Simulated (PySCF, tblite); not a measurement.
# C₂H₂F₃NO: tautomers, NMR shifts, part 4 of 4

tblite 0.8.0 and PySCF 2.14.0. Atoms count from 0. Earlier steps stand in the parts before.

## 31. Single point (C₂H₂F₃NO): wB97M-D3(BJ)/def2-TZVP in chloroform

Geometry: PBE0-D3(BJ)/def2-SVP.

Job settings and geometry (Å):

```
{"job": {"kind": "sp", "xc": "wB97M", "basis": "def2-TZVP", "d3": "d3bj", "grid": 3, "solvent": "chloroform"}, "charge": 0, "multiplicity": 1}
N      1.323243    -0.382205    -0.077412
C      0.356051     0.459442     0.337090
O      0.514404     1.466164     0.980788
C     -1.065872     0.055946    -0.110311
F     -1.088154    -1.162911    -0.675301
F     -1.520433     0.924922    -1.004573
F     -1.889465     0.042690     0.924659
H      2.280514    -0.167171     0.170341
H      1.113695    -1.224143    -0.594155
```

Output:

```text
final grid: 118624 points
cycle   1  E = -507.2791494822  dE = -9.902e-04  |g| = 3.438e-02  |ddm| = 1.225e-01
cycle   2  E = -507.2791040398  dE =  4.544e-05  |g| = 4.231e-02  |ddm| = 4.732e-02
cycle   3  E = -507.2794047989  dE = -3.008e-04  |g| = 3.689e-03  |ddm| = 2.181e-02
cycle   4  E = -507.2794122522  dE = -7.453e-06  |g| = 1.643e-03  |ddm| = 8.251e-03
cycle   5  E = -507.2794131938  dE = -9.415e-07  |g| = 7.045e-04  |ddm| = 2.535e-03
cycle   6  E = -507.2794133595  dE = -1.657e-07  |g| = 2.116e-04  |ddm| = 1.055e-03
cycle   7  E = -507.2794133810  dE = -2.154e-08  |g| = 7.947e-05  |ddm| = 4.275e-04
cycle   8  E = -507.2794133833  dE = -2.299e-09  |g| = 1.695e-05  |ddm| = 1.514e-04
converged SCF energy = -507.2794133833
```

It took 24 s on 1 thread of Arm Neoverse V1, shared host; peak memory 0.8 GiB.

## 32. Single point (C₂H₂F₃NO, N=C(O)C(F)(F)F): wB97M-D3(BJ)/def2-TZVP

Geometry: PBE0-D3(BJ)/def2-SVP.

Job settings and geometry (Å):

```
{"job": {"kind": "sp", "xc": "wB97M", "basis": "def2-TZVP", "d3": "d3bj", "grid": 3}, "charge": 0, "multiplicity": 1}
N      0.785360     1.354947     0.269649
C      0.417397     0.151357     0.274107
O      1.024113    -0.798248     0.979798
C     -0.762722    -0.432808    -0.495306
F     -0.369099    -1.410940    -1.303003
F     -1.673874    -0.918831     0.340629
F     -1.339492     0.514029    -1.235976
H      0.191039     1.923193    -0.333903
H      1.755086    -0.371078     1.451860
```

Output:

```text
coarse grid: 41504 points
cycle   1  E = -506.9936455327  dE =  1.505e+00  |g| = 1.182e+00  |ddm| = 2.487e+00
cycle   2  E = -506.9439236275  dE =  4.972e-02  |g| = 1.414e+00  |ddm| = 1.226e+00
cycle   3  E = -507.2482385591  dE = -3.043e-01  |g| = 7.154e-02  |ddm| = 5.972e-01
cycle   4  E = -507.2489528798  dE = -7.143e-04  |g| = 5.070e-02  |ddm| = 7.655e-02
cycle   5  E = -507.2494052844  dE = -4.524e-04  |g| = 1.393e-02  |ddm| = 3.372e-02
cycle   6  E = -507.2494501426  dE = -4.486e-05  |g| = 3.747e-03  |ddm| = 1.361e-02
cycle   7  E = -507.2494544980  dE = -4.355e-06  |g| = 1.079e-03  |ddm| = 5.091e-03
final grid: 118624 points
cycle   8  E = -507.2494103197  dE = -5.371e-07  |g| = 7.122e-04  |ddm| = 2.157e-03
cycle   9  E = -507.2494104129  dE = -9.323e-08  |g| = 6.534e-04  |ddm| = 9.018e-04
cycle  10  E = -507.2494104801  dE = -6.721e-08  |g| = 1.097e-04  |ddm| = 3.246e-04
cycle  11  E = -507.2494104888  dE = -8.669e-09  |g| = 7.858e-05  |ddm| = 2.204e-04
converged SCF energy = -507.2494104888
```

It took 23 s on 1 thread of Arm Neoverse V1, shared host; peak memory 0.78 GiB.

## 33. Single point (C₂H₂F₃NO, N=C(O)C(F)(F)F): wB97M-D3(BJ)/def2-TZVP in chloroform

Geometry: PBE0-D3(BJ)/def2-SVP.

The job, as its differences from that of step 32:

```diff
@@ -1,2 +1,2 @@
-{"job": {"kind": "sp", "xc": "wB97M", "basis": "def2-TZVP", "d3": "d3bj", "grid": 3}, "charge": 0, "multiplicity": 1}
+{"job": {"kind": "sp", "xc": "wB97M", "basis": "def2-TZVP", "d3": "d3bj", "grid": 3, "solvent": "chloroform"}, "charge": 0, "multiplicity": 1}
 N      0.785360     1.354947     0.269649
```

Output:

```text
final grid: 118624 points
cycle   1  E = -507.2562608970  dE = -3.602e-04  |g| = 1.175e-02  |ddm| = 9.825e-02
cycle   2  E = -507.2562836828  dE = -2.279e-05  |g| = 1.003e-02  |ddm| = 2.368e-02
cycle   3  E = -507.2563012655  dE = -1.758e-05  |g| = 2.104e-03  |ddm| = 6.117e-03
cycle   4  E = -507.2563027486  dE = -1.483e-06  |g| = 6.778e-04  |ddm| = 4.757e-03
cycle   5  E = -507.2563029102  dE = -1.616e-07  |g| = 3.958e-04  |ddm| = 1.746e-03
cycle   6  E = -507.2563029410  dE = -3.083e-08  |g| = 5.816e-05  |ddm| = 4.709e-04
cycle   7  E = -507.2563029433  dE = -2.336e-09  |g| = 3.379e-05  |ddm| = 2.294e-04
converged SCF energy = -507.2563029433
```

Wall time 22 s (1 thread of Arm Neoverse V1, shared host); peak memory 0.81 GiB.

## 34. Tautomers: wB97M-D3(BJ)/def2-TZVP

This step combines the energies above: geometries from PBE0-D3(BJ)/def2-SVP, zero-point and thermal terms from PBE0-D3(BJ)/def2-SVP.

Job settings and geometry (Å):

```
{"job": {"kind": "ta", "tautomers": ["N=C(O)C(F)(F)F"], "geom": {"xc": "PBE0", "basis": "def2-SVP", "d3": "d3bj", "grid": 1}, "hess": 1, "level": {"xc": "wB97M", "basis": "def2-TZVP", "d3": "d3bj", "grid": 3, "solvents": ["chloroform"]}}, "charge": 0, "multiplicity": 1}
N      1.323243    -0.382205    -0.077412
C      0.356051     0.459442     0.337090
O      0.514404     1.466164     0.980788
C     -1.065872     0.055946    -0.110311
F     -1.088154    -1.162911    -0.675301
F     -1.520433     0.924922    -1.004573
F     -1.889465     0.042690     0.924659
H      2.280514    -0.167171     0.170341
H      1.113695    -1.224143    -0.594155
```

Output (the driver's rows laid out field by field):

```text
tautomers, wB97M-D3(BJ)/def2-TZVP // PBE0-D3(BJ)/def2-SVP

row 1
  formula                 C2H2F3NO
  charge                  0
  multiplicity            1
  smiles                  NC(=O)C(F)(F)F
  kept                    yes
  pieces                  1
  point_group             C1
  electronic              0.0
  enthalpy                0.0
  free_energy             0.0
  solution                chloroform 0.0
  share_gas               1.0
  share_solution          chloroform 1.0

row 2
  formula                 C2H2F3NO
  charge                  0
  multiplicity            1
  smiles                  N=C(O)C(F)(F)F
  kept                    yes
  pieces                  1
  point_group             C1
  electronic              53.26
  enthalpy                53.59
  free_energy             55.64
  solution                chloroform 63.05
  share_gas               1.788e-10
  share_solution          chloroform 8.997e-12
```

Wall time 93 s (1 thread of Arm Neoverse V1, shared host); peak memory 0.81 GiB.

Energies above the first form (kJ/mol, gas phase, 298 K for the thermal columns):

```
   no.        tautomer  electronic  enthalpy  free energy
form 0  NC(=O)C(F)(F)F         0.0       0.0          0.0
form 1  N=C(O)C(F)(F)F        53.3      53.6         55.6
```

Free energies in a continuum (kJ/mol, same sign): chloroform: form 0 0.0, form 1 63.0.

Shares at 298 K in the gas phase: 0: 100 %, 1: 0 %.

## 35. Results

What follows sums up all 4 parts.

| quantity | value |
| --- | --- |
| strongest single infrared mode (GFN2-xTB) | 1832 cm⁻¹, 554 km/mol |
| zero-point energy (GFN2-xTB) | 30.0 kcal/mol |
| point group | C1 |
| rotational constants (main isotopes) | 3.81, 2.52, 2.06 GHz |
| ΔH above the first form, form 0 (wB97X-D3(BJ)/def2-TZVP) | 0.0 kJ/mol |
| ΔH above the first form, form 1 (wB97X-D3(BJ)/def2-TZVP) | 56.8 kJ/mol |
| ¹³C shifts against TMS (PBE0/pcSseg-1) | 160.1, 120.1 ppm |
| ¹H shifts against TMS (PBE0/pcSseg-1) | 5.74, 4.57 ppm |
| ¹⁵N shifts against NH3 (PBE0/pcSseg-1) | 112.4 ppm |
| ¹⁷O shifts against H2O (PBE0/pcSseg-1) | 407.4 ppm |
| ¹⁹F shifts against CFCl3 (PBE0/pcSseg-1, means over atoms taken as alike) | -90.6 ppm |
| ΔH above the first form, form 0 (wB97X-D3(BJ)/6-311+G**) | 0.0 kJ/mol |
| ΔH above the first form, form 1 (wB97X-D3(BJ)/6-311+G**) | 58.1 kJ/mol |
| ΔH above the first form, form 0 (wB97X-D3(BJ)/aug-cc-pVDZ) | 0.0 kJ/mol |
| ΔH above the first form, form 1 (wB97X-D3(BJ)/aug-cc-pVDZ) | 53.4 kJ/mol |
| ΔH above the first form, form 0 (wB97M-D3(BJ)/def2-TZVP) | 0.0 kJ/mol |
| ΔH above the first form, form 1 (wB97M-D3(BJ)/def2-TZVP) | 53.6 kJ/mol |

In words: No mode is imaginary among the 21: a minimum at this level. The strongest single mode, at 1832 cm⁻¹, moves mainly C1 and O2. GFN2-xTB is a fitted tight-binding method: band positions and strengths are rough. Its intensities can rank the bands wrongly. Over 23 steps the energy fell by 0.055 eV; of the close pairs, C3–F6 changed most, 1.344 to 1.323 Å (PBE0/def2-SVP). At wB97X-D3(BJ)/def2-TZVP the ΔH above the first form runs from 0.0 kJ/mol (form 0) to 56.8 kJ/mol (form 1). At PBE0/pcSseg-1: The largest span, 693 ppm, is at O2, where the paramagnetic term is -471 ppm. At wB97X-D3(BJ)/6-311+G** the ΔH above the first form runs from 0.0 kJ/mol (form 0) to 58.1 kJ/mol (form 1). At wB97X-D3(BJ)/aug-cc-pVDZ the ΔH above the first form runs from 0.0 kJ/mol (form 0) to 53.4 kJ/mol (form 1). At wB97M-D3(BJ)/def2-TZVP the ΔH above the first form runs from 0.0 kJ/mol (form 0) to 53.6 kJ/mol (form 1).
